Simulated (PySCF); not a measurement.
# CaF (SMILES [F][Ca]): levels of theory compared

We compute a comparison of 5 runs (U-r2SCAN/STO-3G, UB3LYP/STO-3G, UM06-2X/STO-3G, UCISD/STO-3G, FCI/STO-3G) of CaF. 

Program for the calculation: PySCF 2.14.0.

13 further runs of the same task are left out: 1 that didn't finish, 12 set aside as unsound or not needed.

## Step 1: The structure to begin with

CaF has 2 atoms, charge 0, and is taken as a doublet. As SMILES, `[F][Ca]`. The F1–Ca2 distance was set to 5.188 Å, away from the relaxed value.

## Step 2: A single-point energy at U-r2SCAN/STO-3G (run 1)

File mol.xyz:

```xyz
2
CaF
F      0.000000     0.000000    -3.335350
Ca     0.000000     0.000000     1.852950
```

File input.py:

```python
from pyscf import gto, dft

mol = gto.M(
    atom='mol.xyz',
    max_memory=1860,
    basis='sto-3g',
    spin=1,
    verbose=3,
)

mf = dft.UKS(mol)
mf.xc = 'r2scan'
mf.grids.level = 5
mf.conv_tol = 1e-10
mf.kernel()
if not mf.converged:
    mf = mf.newton().run(mf.mo_coeff, mf.mo_occ)

e_tot = mf.e_tot
print('E(%s) = %.9f' % ('R2SCAN', e_tot))
```

Launch:

```
$ OMP_NUM_THREADS=1 python input.py
```

Standard output:

```text
WARN: HOMO -0.0366993752515003 >= LUMO -0.036554022332059

WARN: HOMO 0.0429940609780194 >= LUMO 0.0434705272524556

WARN: HOMO 0.0430585138275692 >= LUMO 0.0436482480491858

converged SCF energy = -768.943261681925  <S^2> = 0.75000117  2S+1 = 2.0000012
E(R2SCAN) = -768.943261682
```

Run time: 6 s. Hardware: 1 thread of Arm Neoverse V2, shared host; peak memory 0.19 GiB.

## Step 3: A single-point energy at UB3LYP/STO-3G (run 2)

File input.py:

```python
from pyscf import gto, dft

mol = gto.Mole()
mol.atom = [
    ('F', (0.000000, 0.000000, -3.335350)),
    ('Ca', (0.000000, 0.000000, 1.852950)),
]
mol.spin = 1
mol.basis = 'sto-3g'
mol.max_memory = 1860
mol.charge = 0
mol.verbose = 4
mol.build()

mf = dft.UKS(mol, xc='b3lyp')
mf.conv_tol = 1e-10
mf.grids.level = 5
mf.kernel()
if not mf.converged:
    mf = mf.newton().run(mf.mo_coeff, mf.mo_occ)

e_final = mf.e_tot
print('E(%s) = %.9f' % ('B3LYP', e_final))
```

Launch:

```
$ OMP_NUM_THREADS=1 python input.py
```

Standard output:

```text
PySCF version 2.14.0

[INPUT] num. atoms = 2
[INPUT] num. electrons = 29
[INPUT] charge = 0
[INPUT] spin (= nelec alpha-beta = 2S) = 1
[INPUT] symmetry False subgroup None
[INPUT] Mole.unit = angstrom
[INPUT] Symbol           X                Y                Z      unit          X                Y                Z       unit  Magmom
[INPUT]  1 F      0.000000000000   0.000000000000  -3.335350000000 AA    0.000000000000   0.000000000000  -6.302898029568 Bohr   0.0
[INPUT]  2 Ca     0.000000000000   0.000000000000   1.852950000000 AA    0.000000000000   0.000000000000   3.501568022513 Bohr   0.0

nuclear repulsion = 18.3589803915733
number of shells = 10
number of NR pGTOs = 54
number of NR cGTOs = 18
basis = sto-3g
ecp = {}

[... 34 lines left out ...]
WARN: HOMO -0.165126070399082 >= LUMO -0.165126070399083
[... 20 lines left out ...]
WARN: beta  nocc = 14  HOMO -0.0461132685514254 >= LUMO -0.0461132685514169
[... 1 line left out ...]
WARN: HOMO -0.0460254226157568 >= LUMO -0.0461132685514169
[... 46 lines left out ...]
converged SCF energy = -768.994015372003  <S^2> = 0.75000233  2S+1 = 2.0000023
E(B3LYP) = -768.994015372
```

Wall time 3.9 s (1 thread of Arm Neoverse V2, shared host); peak memory 0.18 GiB.

Runs 3 to 4 aren't shown in full; the table further down has their settings and results.

## Step 4: The energy at FCI/STO-3G (run 5)

File run.py:

```python
from pyscf import gto, mcscf

mol = gto.M(
    atom='''
F    0.000000   0.000000  -3.335350
Ca   0.000000   0.000000   1.852950
''',
    verbose=3,
    spin=1,
    charge=0,
    basis='sto-3g',
    max_memory=1860,
)

mf = mol.ROHF()
mf.conv_tol = 1e-10
mf.kernel()
if not mf.converged:
    mf = mf.newton().run(mf.mo_coeff, mf.mo_occ)

cas = mcscf.CASCI(mf, mf.mo_coeff.shape[-1] - 6, (mol.nelec[0] - 6, mol.nelec[1] - 6))  # full CI above the frozen core
cas.fix_spin_(ss=0.75)
cas.kernel()
e_tot = cas.e_tot
print(f'total energy: {e_tot:.8f} hartree')
```

Launch:

```
$ OMP_NUM_THREADS=1 python run.py
```

Standard output:

```text
SCF not converged.
SCF energy = -767.975387175949
converged SCF energy = -767.975387182347
CASCI E = -768.008317993964  E(CI) = -66.5923094165657  S^2 = 0.7500000
total energy: -768.00831799 hartree
```

It took 1.9 s on 1 thread of Arm Neoverse V2, shared host; peak memory 0.13 GiB.

## Step 5: The series

```
run            level  integration grid  frozen core orbitals  energy (Eh)  dipole moment (D) of the reference  HOMO energy (eV)  LUMO energy (eV)  wall time
  1  U-r2SCAN/STO-3G                 5                     –  -768.943262                                0.03             -2.40             -0.94        6 s
  2    UB3LYP/STO-3G                 5                     –  -768.994015                                0.02             -2.89              0.06      3.9 s
  3   UM06-2X/STO-3G                 5                     –  -769.033112                                0.02             -3.76              2.95       16 s
  4     UCISD/STO-3G                 –                     6  -768.007953                                0.01             -4.05              5.64      0.7 s
  5       FCI/STO-3G                 –                     6  -768.008318                                0.01                 –                 –      1.9 s
```

## Step 6: Results

| quantity | value |
| --- | --- |
| run 5: total energy | -768.00832 Eh |
| run 5: dipole moment (Hartree–Fock density) | 0.01 D |
| run 5: correlation energy (6 core orbitals frozen) | -32.9 mEh |

What this shows: Against full CI in this basis: UCISD +0.4 mEh. Totals of different functionals can't be ranked against each other. In runs 1, 2, 3, 4, 5 the basis is minimal, so the values are rough. All runs together took 28 s, the longest 16 s.
